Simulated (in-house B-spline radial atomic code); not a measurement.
# Fl⁸⁶⁺: ionisation energy by several methods

Wanted: one ionisation energy, Fl⁸⁶⁺ to configuration [Ar] 3d9, up the ladder of functionals.

The numbers are computed with in-house B-spline radial atomic code version 1 (scalar-relativistic (X2C), several functionals, spin-polarised, exact exchange averaged over the configuration; spherical all-electron atom at the radial basis limit), except any that are marked as measured or tabulated.

### Step 1. The system

* element: flerovium (Z = 114)
* charge: +86
* electrons: 28
* configuration: [Ar] 3d10
* nucleus: Fermi, rms radius 6.104 fm

The outer shells:

[Ar] 3d10
```
[Ar] core
3d [↑↓][↑↓][↑↓][↑↓][↑↓]
```

Where spins are not typed, each open shell is filled with up spins first.

The configuration is taken from the isoelectronic series, and need not be the lowest at this charge.

### Step 2. PBE0, a global hybrid

Settings of the run:

```ini
Z = 114
electrons = 28.0
configuration = [Ar] 3d10
hamiltonian = x2c
method = pbe0
spin_polarised = True
nucleus = fermi
rms_radius = 6.103572572549927
mass_number = 290
atomic_mass = 290.191875
speed_of_light = 137.035999084
exact_exchange = averaged over the configuration
```

Run with:

```sh
> python run_scf.py task.json out
```

task.json lists these runs, among others, and the program works through them in turn.

Main fields of the result record, rounded:

```text
status: converged
scf [iteration, energy, orbital gradient]:
  - [1, -41122.2634452, 13.8]
  - [2, -41236.1855075, 1.47]
  - [3, -41237.3753284, 0.648]
  - [4, -41237.6096158, 0.287]
  - [5, -41237.6659955, 0.0326]
  - [6, -41237.6667592, 8.75e-05]
  - [7, -41237.6667592, 3.23e-07]
energy [hartree]: {"total": -41237.6667592, "kinetic": 63001.8965612, "nuclear": -108789.012163, "coulomb": 5023.08678484, "exact_exchange": -116.063062626, "xc": -357.574879995}
orbitals [hartree, bohr; up spins, the down spins are equal]:
  - ["name", "occ", "eps", "<r>", "<r^2>", "<1/r>", "r_max"]
  - ["1s up", 1.0, -7633.4624, 0.0083991, 0.00010854, 247.82, 0.0038515]
  - ["2s up", 1.0, -1763.1576, 0.038386, 0.0018261, 62.661, 0.032726]
  - ["2p up", 3.0, -1392.145, 0.039133, 0.0019066, 33.943, 0.029669]
  - ["3s up", 1.0, -641.92538, 0.10138, 0.011936, 21.181, 0.095355]
  - ["3p up", 3.0, -540.76189, 0.10935, 0.013994, 13.684, 0.10257]
  - ["3d up", 5.0, -476.14885, 0.10202, 0.012084, 11.673, 0.085375]
sum_r [bohr^k]: {"-1": 1065.803, "1": 2.207455, "2": 0.2439876}
ionisation_energy [hartree]: 479.18236
```

Run time: 0.35 s. Hardware: 1 thread, shared host.

The run also solves the next ion with the same method; the record keeps the difference, ionisation_energy.

### Step 3. HSE06, a range-separated hybrid

Settings: those of step 2 with these lines changed.

```diff
@@ -4,3 +4,3 @@
 hamiltonian = x2c
-method = pbe0
+method = hse06
 spin_polarised = True
```

From the record:

```text
status: converged
iterations: 7
energy [hartree]: {"total": -41237.8401376, "kinetic": 63003.3456851, "nuclear": -108790.380689, "coulomb": 5023.00889168, "exact_exchange": -115.629442826, "xc": -358.184582943}
orbitals [hartree, bohr; up spins, the down spins are equal]:
  - ["name", "occ", "eps", "<r>"]
  - ["1s up", 1.0, -7633.731, 0.0083987]
  - ["2s up", 1.0, -1763.1453, 0.038384]
  - ["2p up", 3.0, -1392.0737, 0.039133]
  - ["3s up", 1.0, -641.91871, 0.10138]
  - ["3p up", 3.0, -540.74012, 0.10935]
  - ["3d up", 5.0, -476.11051, 0.10203]
sum_r [bohr^k]: {"-1": 1065.821, "1": 2.207509, "2": 0.2440003}
ionisation_energy [hartree]: 479.157994
```

Wall time 0.73 s (1 thread, shared host).

### Step 4. TPSSh, a global hybrid

Settings: those of step 3 with these lines changed.

```diff
@@ -4,3 +4,3 @@
 hamiltonian = x2c
-method = hse06
+method = tpssh
 spin_polarised = True
```

From the record:

```text
status: converged
iterations: 9
energy [hartree]: {"total": -41237.109795, "kinetic": 62997.7970202, "nuclear": -108784.708436, "coulomb": 5022.86778234, "exact_exchange": -46.4239794714, "xc": -426.64218238}
orbitals [hartree, bohr; up spins, the down spins are equal]:
  - ["name", "occ", "eps", "<r>"]
  - ["1s up", 1.0, -7628.2965, 0.0083997]
  - ["2s up", 1.0, -1760.9026, 0.038383]
  - ["2p up", 3.0, -1390.3162, 0.039128]
  - ["3s up", 1.0, -640.99287, 0.10138]
  - ["3p up", 3.0, -540.01189, 0.10935]
  - ["3d up", 5.0, -475.44377, 0.10204]
sum_r [bohr^k]: {"-1": 1065.742, "1": 2.207616, "2": 0.2440276}
ionisation_energy [hartree]: 479.105823
```

Run time: 0.59 s. Hardware: 1 thread, shared host.

Meta-GGA runs start from a PBE run whose iterations are not counted.

### Step 5. Results

| method | rung | total energy (hartree) | ΔSCF (eV) | −ε highest (eV) |
| --- | --- | --- | --- | --- |
| PBE0 | global hybrid | -41237.6668 | 13039.2 | 12956.7 (3d up) |
| TPSSh | global hybrid | -41237.1098 | 13037.1 | 12937.5 (3d up) |
| HSE06 | range-separated hybrid | -41237.8401 | 13038.6 | 12955.6 (3d up) |

What this shows: For the ionisation energy the methods span 2.1 eV, from TPSSh (13037.1 eV) to PBE0 (13039.2 eV), which is 0.016 % of the mean. No tabulated value is at hand. Relativistic terms that a run leaves out are large in so heavy an atom.


| method | CPU time |
| --- | --- |
| PBE0 | 0.35 s |
| TPSSh | 0.59 s |
| HSE06 | 0.73 s |
